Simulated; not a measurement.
# KCo2S4: the cost of one run

Program: an electronic-structure code. Level of theory: DFT PBE+D3(BJ), scalar-relativistic, plane waves, PAW. These are calculated values, not measurements.

6 further runs of the same task are left out: 1 for a known fault of the program, 5 set aside as unsound or not needed.

## 1. The system as given

Symmetry: Fd-3m, No. 227, cubic system. Conventional cell: a = 9.488 Å, b = 9.488 Å, c = 9.488 Å, α = 90.00°, β = 90.00°, γ = 90.00°. Around Li (site symmetry -43m) lie 4 S at 2.29 Å. Co (site symmetry -3m) has 6 S at 2.24 Å as nearest neighbours. S (site symmetry 3m) has 3 Co at 2.24 Å and 1 Li at 2.29 Å as nearest neighbours.

Coordinates:

```
CELL_PARAMETERS angstrom
0.00000 4.74408 4.74408
4.74408 0.00000 4.74408
4.74408 4.74408 0.00000
ATOMIC_POSITIONS crystal
Li 0.25000 0.25000 0.25000
Li 0.00000 0.00000 0.00000
Co 0.12500 0.62500 0.62500
Co 0.62500 0.62500 0.12500
Co 0.62500 0.62500 0.62500
Co 0.62500 0.12500 0.62500
S 0.41876 0.86041 0.86041
S 0.86041 0.86041 0.41876
S 0.86041 0.86041 0.86041
S 0.83124 0.38959 0.38959
S 0.38959 0.83124 0.38959
S 0.38959 0.38959 0.83124
S 0.86041 0.41876 0.86041
S 0.38959 0.38959 0.38959
```

It goes back to an entry of the Materials Project, which need not be the stable form.

It is the result of an earlier relaxation at this level (volume 15.25 Å³/atom; gap on the mesh: none (metal)).

Its energy, with the smearing taken to zero, is -28142.9673 eV for the 14-atom cell on a 6×6×6 mesh; differences below count from it.

## 2. Next: Li replaced by K

All Li sites take K; the start cell is scaled by the change of radius.

The cell holds 2 K, 4 Co, 8 S: a = 7.130 Å, b = 7.130 Å, c = 7.130 Å, α = 60.00°, β = 60.00°, γ = 60.00°.

## 3. A first look at the start

Input file input.yaml:

```yaml
crystal:
  lattice:
    - [0.0, 5.0419060593, 5.0419060593]
    - [5.0419060593, 0.0, 5.0419060593]
    - [5.0419060593, 5.0419060593, 0.0]
  atoms:
    - { symbol: K, position: [0.25, 0.25, 0.25] }
    - { symbol: K, position: [0.0, 0.0, 0.0] }
    - { symbol: Co, position: [0.125, 0.625, 0.625], spin: 1.0 }
    - { symbol: Co, position: [0.625, 0.625, 0.125], spin: 1.0 }
    - { symbol: Co, position: [0.625, 0.625, 0.625], spin: 1.0 }
    - { symbol: Co, position: [0.625, 0.125, 0.625], spin: 1.0 }
    - { symbol: S, position: [0.4187641088, 0.8604119637, 0.8604119637] }
    - { symbol: S, position: [0.8604119637, 0.8604119637, 0.4187641088] }
    - { symbol: S, position: [0.8604119637, 0.8604119637, 0.8604119637] }
    - { symbol: S, position: [0.8312358912, 0.3895880363, 0.3895880363] }
    - { symbol: S, position: [0.3895880363, 0.8312358912, 0.3895880363] }
    - { symbol: S, position: [0.3895880363, 0.3895880363, 0.8312358912] }
    - { symbol: S, position: [0.8604119637, 0.4187641088, 0.8604119637] }
    - { symbol: S, position: [0.3895880363, 0.3895880363, 0.3895880363] }
basis:
  ecutwfc: 420
kpoints:
  mp_grid: { grid: [4, 4, 4] }
hamiltonian:
  xc: pbe
  dispersion: d3bj
scf:
  occupations: { method: gaussian, width: 0.1 }
  lower_state_search: "off"
output:
  forces: true
  stress: true
  eigenvalues: true
  populations: true
magnetization:
  spin_polarized: true
```

Command:

```
dft run input.yaml --threads 2 --pin off --max-ram 5120MiB --backend cpu --events-out ev --progress --plain --runs-dir out
```

What time and memory should one allow on 2 threads of Arm Neoverse V2, shared host?

About 22 s, with a peak of 0.74 GiB.
